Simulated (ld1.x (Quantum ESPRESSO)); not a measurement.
# Molybdenum: generating and testing a TM potential, part 2 of 2

Aim: build the potential from the settings below, then test how well it stands in for the atom: other configurations, scattering, ghost states and the plane-wave cutoff that it needs.

ld1.x (Quantum ESPRESSO) 7.5; PBE, scalar-relativistic. Earlier steps stand in the parts before.

**3. Configuration tests**

File Mo.test.in:

```
 &input
   title='Mo', zed=42., rel=1, dft='PBE', iswitch=2,
   config='[Kr] 4d5 5s1 5p0'
 /
 &test
   file_pseudo='Mo.UPF', nconf=8,
   configts(1)='4d5 5s1 5p0',
   configts(2)='4d5 5s0 5p0',
   configts(3)='4d4 5s0 5p0',
   configts(4)='4d3 5s0 5p0',
   configts(5)='4d5.5 5s0.5 5p0',
   configts(6)='4d2 5s0 5p0',
   configts(7)='4d4 5s1 5p0',
   configts(8)='4d5 5s0.5 5p0'
 /
```

Command:

```console
$ ld1.x < Mo.test.in > Mo.test.out
```

Mo.test.out, the pseudopotential blocks, each with the warnings that came before it:

```text
     ---------------------- Testing the pseudopotential ----------------------

     Mo
     scalar relativistic calculation

     atomic number is 42.00   valence charge is  6.00
     dft =PBE   lsd =0 sic =0 latt =0  beta=0.20 tr2=1.0E-14
     mesh =1229 r(mesh) = 100.71859 xmin = -7.00 dx = 0.01250

     n l     nl             e AE (Ry)        e PS (Ry)    De AE-PS (Ry)
     3 2     4D   1( 5.00)       -0.27582       -0.27582        0.00000
     1 0     5S   1( 1.00)       -0.30034       -0.30034        0.00000
     2 1     5P   1( 0.00)       -0.07669       -0.07669       -0.00000

     eps = 3.4E-16  iter =  4

     Etot =   -8097.243804 Ry,   -4048.621902 Ha, -110168.614337 eV
     Etotps =   -34.393774 Ry,     -17.196887 Ha,    -467.951140 eV

     Ekin =      17.997371 Ry,       8.998685 Ha,     244.866707 eV
     Encl =     -44.022471 Ry,     -22.011236 Ha,    -598.956238 eV
     Ehrt =      14.759695 Ry,       7.379847 Ha,     200.815880 eV
     Ecxc =     -24.420060 Ry,     -12.210030 Ha,    -332.251847 eV
     (Ecc =     -18.483170 Ry,      -9.241585 Ha,    -251.476345 eV)
     Epseu=       1.291692 Ry,       0.645846 Ha,      17.574358 eV

     ---------------------- End of pseudopotential test ----------------------

     ---------------------- Testing the pseudopotential ----------------------

     Mo
     scalar relativistic calculation

     atomic number is 42.00   valence charge is  6.00
     dft =PBE   lsd =0 sic =0 latt =0  beta=0.20 tr2=1.0E-14
     mesh =1229 r(mesh) = 100.71859 xmin = -7.00 dx = 0.01250

     n l     nl             e AE (Ry)        e PS (Ry)    De AE-PS (Ry)
     3 2     4D   1( 5.00)       -0.76541       -0.76375       -0.00166
     1 0     5S   1( 0.00)       -0.72238       -0.72467        0.00229
     2 1     5P   1( 0.00)       -0.43422       -0.43626        0.00205

     eps = 1.9E-17  iter =  7

     Etot =   -8096.737397 Ry,   -4048.368698 Ha, -110161.724320 eV
     Etotps =   -33.886272 Ry,     -16.943136 Ha,    -461.046219 eV
     dEtot_ae =       0.506407 Ry
     dEtot_ps =       0.507502 Ry,   Delta E=      -0.001095 Ry

     Ekin =      18.634661 Ry,       9.317331 Ha,     253.537481 eV
     Encl =     -41.323974 Ry,     -20.661987 Ha,    -562.241304 eV
     Ehrt =      12.009775 Ry,       6.004888 Ha,     163.401315 eV
     Ecxc =     -24.177148 Ry,     -12.088574 Ha,    -328.946850 eV
     (Ecc =     -18.483170 Ry,      -9.241585 Ha,    -251.476345 eV)
     Epseu=       0.970413 Ry,       0.485206 Ha,      13.203137 eV

     ---------------------- End of pseudopotential test ----------------------

     Warning: n=2, l=1 expected 0 nodes, found 1
     ---------------------- Testing the pseudopotential ----------------------

     Mo
     scalar relativistic calculation

     atomic number is 42.00   valence charge is  6.00
     dft =PBE   lsd =0 sic =0 latt =0  beta=0.20 tr2=1.0E-14
     mesh =1229 r(mesh) = 100.71859 xmin = -7.00 dx = 0.01250

     n l     nl             e AE (Ry)        e PS (Ry)    De AE-PS (Ry)
     3 2     4D   1( 4.00)       -1.53074       -1.54133        0.01060  !
     1 0     5S   1( 0.00)       -1.30116       -1.30642        0.00526  !
     2 1     5P   1( 0.00)       -0.93263       -0.93263        0.00000

     eps = 1.6E-17  iter =  7

     Etot =   -8095.600994 Ry,   -4047.800497 Ha, -110146.262764 eV
     Etotps =   -32.746897 Ry,     -16.373448 Ha,    -445.544226 eV
     dEtot_ae =       1.642810 Ry
     dEtot_ps =       1.646878 Ry,   Delta E=      -0.004068 Ry

     Ekin =      16.931626 Ry,       8.465813 Ha,     230.366506 eV
     Encl =     -35.579539 Ry,     -17.789769 Ha,    -484.084286 eV
     Ehrt =       8.397546 Ry,       4.198773 Ha,     114.254428 eV
     Ecxc =     -23.415284 Ry,     -11.707642 Ha,    -318.581165 eV
     (Ecc =     -18.483170 Ry,      -9.241585 Ha,    -251.476345 eV)
     Epseu=       0.918754 Ry,       0.459377 Ha,      12.500292 eV

     ---------------------- End of pseudopotential test ----------------------

     Warning: n=1, l=0 expected 0 nodes, found 1
     ---------------------- Testing the pseudopotential ----------------------

     Mo
     scalar relativistic calculation

     atomic number is 42.00   valence charge is  6.00
     dft =PBE   lsd =0 sic =0 latt =0  beta=0.20 tr2=1.0E-14
     mesh =1229 r(mesh) = 100.71859 xmin = -7.00 dx = 0.01250

     n l     nl             e AE (Ry)        e PS (Ry)    De AE-PS (Ry)
     3 2     4D   1( 3.00)       -2.41857       -2.46114        0.04256  !
     1 0     5S   1( 0.00)       -1.96231       -1.96231        0.00000
     2 1     5P   1( 0.00)       -1.51918       -1.51918        0.00000

     eps = 9.3E-15  iter =  6

     Etot =   -8093.635334 Ry,   -4046.817667 Ha, -110119.518600 eV
     Etotps =   -30.756334 Ry,     -15.378167 Ha,    -418.461238 eV
     dEtot_ae =       3.608470 Ry
     dEtot_ps =       3.637441 Ry,   Delta E=      -0.028971 Ry

     Ekin =      14.201466 Ry,       7.100733 Ha,     193.220789 eV
     Encl =     -28.409430 Ry,     -14.204715 Ha,    -386.529988 eV
     Ehrt =       5.072341 Ry,       2.536170 Ha,      69.012713 eV
     Ecxc =     -22.426733 Ry,     -11.213367 Ha,    -305.131251 eV
     (Ecc =     -18.483170 Ry,      -9.241585 Ha,    -251.476345 eV)
     Epseu=       0.806023 Ry,       0.403011 Ha,      10.966498 eV

     ---------------------- End of pseudopotential test ----------------------

     ---------------------- Testing the pseudopotential ----------------------

     Mo
     scalar relativistic calculation

     atomic number is 42.00   valence charge is  6.00
     dft =PBE   lsd =0 sic =0 latt =0  beta=0.20 tr2=1.0E-14
     mesh =1229 r(mesh) = 100.71859 xmin = -7.00 dx = 0.01250

     n l     nl             e AE (Ry)        e PS (Ry)    De AE-PS (Ry)
     3 2     4D   1( 5.50)       -0.21805       -0.21690       -0.00115
     1 0     5S   1( 0.50)       -0.27516       -0.27703        0.00187
     2 1     5P   1( 0.00)       -0.06482       -0.06607        0.00125

     eps = 1.8E-15  iter =  9

     Etot =   -8097.223237 Ry,   -4048.611618 Ha, -110168.334509 eV
     Etotps =   -34.372327 Ry,     -17.186164 Ha,    -467.659336 eV
     dEtot_ae =       0.020567 Ry
     dEtot_ps =       0.021447 Ry,   Delta E=      -0.000880 Ry

     Ekin =      18.734298 Ry,       9.367149 Ha,     254.893111 eV
     Encl =     -44.766801 Ry,     -22.383400 Ha,    -609.083356 eV
     Ehrt =      15.091903 Ry,       7.545951 Ha,     205.335796 eV
     Ecxc =     -24.553827 Ry,     -12.276914 Ha,    -334.071836 eV
     (Ecc =     -18.483170 Ry,      -9.241585 Ha,    -251.476345 eV)
     Epseu=       1.122100 Ry,       0.561050 Ha,      15.266948 eV

     ---------------------- End of pseudopotential test ----------------------

     ---------------------- Testing the pseudopotential ----------------------

     Mo
     scalar relativistic calculation

     atomic number is 42.00   valence charge is  6.00
     dft =PBE   lsd =0 sic =0 latt =0  beta=0.20 tr2=1.0E-14
     mesh =1229 r(mesh) = 100.71859 xmin = -7.00 dx = 0.01250

     n l     nl             e AE (Ry)        e PS (Ry)    De AE-PS (Ry)
     3 2     4D   1( 2.00)       -3.40343       -3.49858        0.09515  !
     1 0     5S   1( 0.00)       -2.69065       -2.69065        0.00000
     2 1     5P   1( 0.00)       -2.17762       -2.17762        0.00000

     eps = 1.5E-15  iter =  5

     Etot =   -8090.731820 Ry,   -4045.365910 Ha, -110080.014279 eV
     Etotps =   -27.785472 Ry,     -13.892736 Ha,    -378.040601 eV
     dEtot_ae =       6.511984 Ry
     dEtot_ps =       6.608303 Ry,   Delta E=      -0.096319 Ry

     Ekin =      10.453307 Ry,       5.226653 Ha,     142.224481 eV
     Encl =     -20.000194 Ry,     -10.000097 Ha,    -272.116499 eV
     Ehrt =       2.392736 Ry,       1.196368 Ha,      32.554831 eV
     Ecxc =     -21.252204 Ry,     -10.626102 Ha,    -289.150964 eV
     (Ecc =     -18.483170 Ry,      -9.241585 Ha,    -251.476345 eV)
     Epseu=       0.620884 Ry,       0.310442 Ha,       8.447550 eV

     ---------------------- End of pseudopotential test ----------------------

     ---------------------- Testing the pseudopotential ----------------------

     Mo
     scalar relativistic calculation

     atomic number is 42.00   valence charge is  6.00
     dft =PBE   lsd =0 sic =0 latt =0  beta=0.20 tr2=1.0E-14
     mesh =1229 r(mesh) = 100.71859 xmin = -7.00 dx = 0.01250

     n l     nl             e AE (Ry)        e PS (Ry)    De AE-PS (Ry)
     3 2     4D   1( 4.00)       -0.93829       -0.94502        0.00673  !
     1 0     5S   1( 1.00)       -0.80656       -0.80531       -0.00126
     2 1     5P   1( 0.00)       -0.49297       -0.61255        0.11958  !

     eps = 6.8E-15  iter =  8

     Etot =   -8096.651146 Ry,   -4048.325573 Ha, -110160.550817 eV
     Etotps =   -33.798625 Ry,     -16.899313 Ha,    -459.853725 eV
     dEtot_ae =       0.592658 Ry
     dEtot_ps =       0.595149 Ry,   Delta E=      -0.002491 Ry

     Ekin =      16.496114 Ry,       8.248057 Ha,     224.441067 eV
     Encl =     -39.117986 Ry,     -19.558993 Ha,    -532.227320 eV
     Ehrt =      11.135959 Ry,       5.567979 Ha,     151.512435 eV
     Ecxc =     -23.770427 Ry,     -11.885214 Ha,    -323.413137 eV
     (Ecc =     -18.483170 Ry,      -9.241585 Ha,    -251.476345 eV)
     Epseu=       1.457716 Ry,       0.728858 Ha,      19.833230 eV

     ---------------------- End of pseudopotential test ----------------------

     ---------------------- Testing the pseudopotential ----------------------

     Mo
     scalar relativistic calculation

     atomic number is 42.00   valence charge is  6.00
     dft =PBE   lsd =0 sic =0 latt =0  beta=0.20 tr2=1.0E-14
     mesh =1229 r(mesh) = 100.71859 xmin = -7.00 dx = 0.01250

     n l     nl             e AE (Ry)        e PS (Ry)    De AE-PS (Ry)
     3 2     4D   1( 5.00)       -0.51001       -0.50907       -0.00095
     1 0     5S   1( 0.50)       -0.50411       -0.50502        0.00091
     2 1     5P   1( 0.00)       -0.24675       -0.24747        0.00071

     eps = 1.4E-16  iter =  7

     Etot =   -8097.043394 Ry,   -4048.521697 Ha, -110165.887629 eV
     Etotps =   -34.193108 Ry,     -17.096554 Ha,    -465.220940 eV
     dEtot_ae =       0.200409 Ry
     dEtot_ps =       0.200666 Ry,   Delta E=      -0.000257 Ry

     Ekin =      18.306744 Ry,       9.153372 Ha,     249.075937 eV
     Encl =     -42.742756 Ry,     -21.371378 Ha,    -581.544823 eV
     Ehrt =      13.388745 Ry,       6.694372 Ha,     182.163156 eV
     Ecxc =     -24.302832 Ry,     -12.151416 Ha,    -330.656875 eV
     (Ecc =     -18.483170 Ry,      -9.241585 Ha,    -251.476345 eV)
     Epseu=       1.156991 Ry,       0.578496 Ha,      15.741666 eV

     ---------------------- End of pseudopotential test ----------------------
```

Excitation and ionisation energies from 4d5 5s1 5p0, with the error of the potential. A star marks tests that logged a warning.

| valence configuration | charge | ΔE all-electron (eV) | error AE − PS (meV) |
| --- | --- | --- | --- |
| 4d5 5s0 5p0 | +1 | 6.890 | -15 |
| 4d4 5s0 5p0 * | +2 | 22.352 | -55 |
| 4d3 5s0 5p0 * | +3 | 49.096 | -394 |
| 4d5.5 5s0.5 5p0 | 0 | 0.280 | -12 |
| 4d2 5s0 5p0 | +4 | 88.600 | -1310 |
| 4d4 5s1 5p0 | +1 | 8.064 | -34 |
| 4d5 5s0.5 5p0 | +0.5 | 2.727 | -3.5 |

**4. Scattering by logarithmic derivatives**

Taken from the files of the generation run. The phase is arctan(r·u′/u) with u = r·R, unwrapped, with energies in Ry. A pole is an energy at which the radial function vanishes at the test radius. The pseudo phase is shifted by a multiple of π to meet the all-electron one at the reference energy. Levels narrower than the energy grid can be missing from the poles. The last column is the largest difference on the grid between −1 and +1 Ry.

| channel | radius (bohr) | reference (Ry) | poles AE | poles PS | window around the reference with phases within 0.05 rad (Ry) | largest difference near zero (rad) |
| --- | --- | --- | --- | --- | --- | --- |
| s | 3.69 | -0.30 | 0.43, 4.56 | 0.40, 2.25 | below 1.0 | 0.036 |
| p | 3.69 | -0.08 | 1.13 | 1.06, 4.06 | below 1.7 | 0.014 |
| d | 3.69 | -0.28 | -0.16, 2.53 | -0.16, 2.53 | below 4.4 | 0.002 |

Phases (rad) along the scan:

| E (Ry) | s AE | s PS | p AE | p PS |
| --- | --- | --- | --- | --- |
| -2.00 | 1.346 | 1.346 | 1.365 | 1.363 |
| -1.52 | 1.294 | 1.293 | 1.327 | 1.325 |
| -1.04 | 1.178 | 1.176 | 1.261 | 1.260 |
| -0.56 | 0.626 | 0.623 | 1.104 | 1.103 |
| -0.08 | -1.253 | -1.255 | 0.326 | 0.326 |
| 0.40 | -1.561 | -1.570 | -1.221 | -1.229 |
| 0.88 | -1.681 | -1.717 | -1.505 | -1.518 |
| 1.36 | -1.804 | -2.064 | -1.617 | -1.645 |
| 1.84 | -2.084 | -4.460 | -1.708 | -1.786 |
| 2.32 | -3.523 | -4.737 | -1.845 | -2.328 |
| 2.80 | -4.386 | -4.889 | -2.303 | -4.309 |
| 3.28 | -4.564 | -5.289 | -4.045 | -4.586 |
| 3.76 | -4.640 | -7.219 | -4.478 | -4.676 |
| 4.24 | -4.688 | -7.638 | -4.597 | -4.732 |
| 4.72 | -4.724 | -7.746 | -4.656 | -4.784 |

**5. Cutoff and ghost test in a Bessel basis**

A separate test, outside the generator: the pseudo-atom's Hamiltonian at the reference potential is diagonalised in spherical Bessel functions j_l(qr) that vanish at 20 bohr, with q² up to the cutoff.

All-electron valence levels (Ry): 5s -0.3003, 5p -0.0767, 4d -0.2758. The lowest levels of each channel (Ry) by cutoff; the last column sums, over occupied levels, occupation times the distance from the level at 400 Ry. A positive value at high cutoff is not a bound level.

| cutoff (Ry) | s #1 | s #2 | p #1 | p #2 | d #1 | f #1 | Σ f·Δε (mRy) |
| --- | --- | --- | --- | --- | --- | --- | --- |
| 8 | -4.3446 | -0.2959 | -0.0767 | 0.0503 | 0.0083 | 0.1049 | 1425.1 |
| 12 | -6.6157 | -0.2995 | -0.8605 | -0.0766 | -0.0700 | 0.1049 | 1029.8 |
| 18 | -8.0606 | -0.3000 | -2.0969 | -0.0766 | -0.1850 | 0.1049 | 454.3 |
| 25 | -8.5499 | -0.3002 | -2.7689 | -0.0766 | -0.2420 | 0.1049 | 169.3 |
| 30 | -8.7392 | -0.3003 | -2.9837 | -0.0766 | -0.2628 | 0.1049 | 64.9 |
| 40 | -8.9086 | -0.3003 | -3.1518 | -0.0766 | -0.2749 | 0.1049 | 4.5 |
| 50 | -8.9454 | -0.3003 | -3.2034 | -0.0766 | -0.2758 | 0.1049 | 0.3 |
| 60 | -8.9516 | -0.3003 | -3.2150 | -0.0766 | -0.2758 | 0.1049 | 0.2 |
| 400 | -8.9537 | -0.3003 | -3.2194 | -0.0766 | -0.2758 | 0.1049 | 0.0 |

The sum stays within 10 mRy from 40 Ry and within 1 mRy from 50 Ry. The sum leaves out empty levels, which can need more. Ghost test: ghost states, bound below the all-electron valence or empty levels of the same l: s at -121.8 eV, p at -43.8 eV.

**6. Outcome**

What follows sums up all 2 parts.

```
                                                quantity                            value
               cutoffs for 10 and 1 mRy, occupied levels                  40 Ry and 50 Ry
                                            bound ghosts  s at -121.82 eV, p at -43.80 eV
                            largest test error (AE − PS)       -1310 meV, for 4d2 5s0 5p0
largest phase difference near zero energy, channels read                        0.036 rad
```

It has a bound ghost (s, p), a state that the atom doesn't have, and that rules the file out. By total energies transferability is poor: the largest error is 1310 meV on 88.6 eV, for 4d2 5s0 5p0. That test lies far up in energy; among those under 40 eV, nearer to bonding, the largest error is 55 meV. By its cutoff, 40 Ry for the looser tolerance, it is of middling hardness. The slowest occupied level is 4d: taken alone it needs 40 Ry to come within 1 mRy, against 12 Ry for 5s. Of the channels read, s scatters worst near zero energy, by up to 0.04 rad. All of this concerns the isolated atom, not yet a solid.

Time and hardware: the run behind this took 1.4 s (wall time) on one thread of Arm Neoverse V1. The machine was shared, so the time is rough.
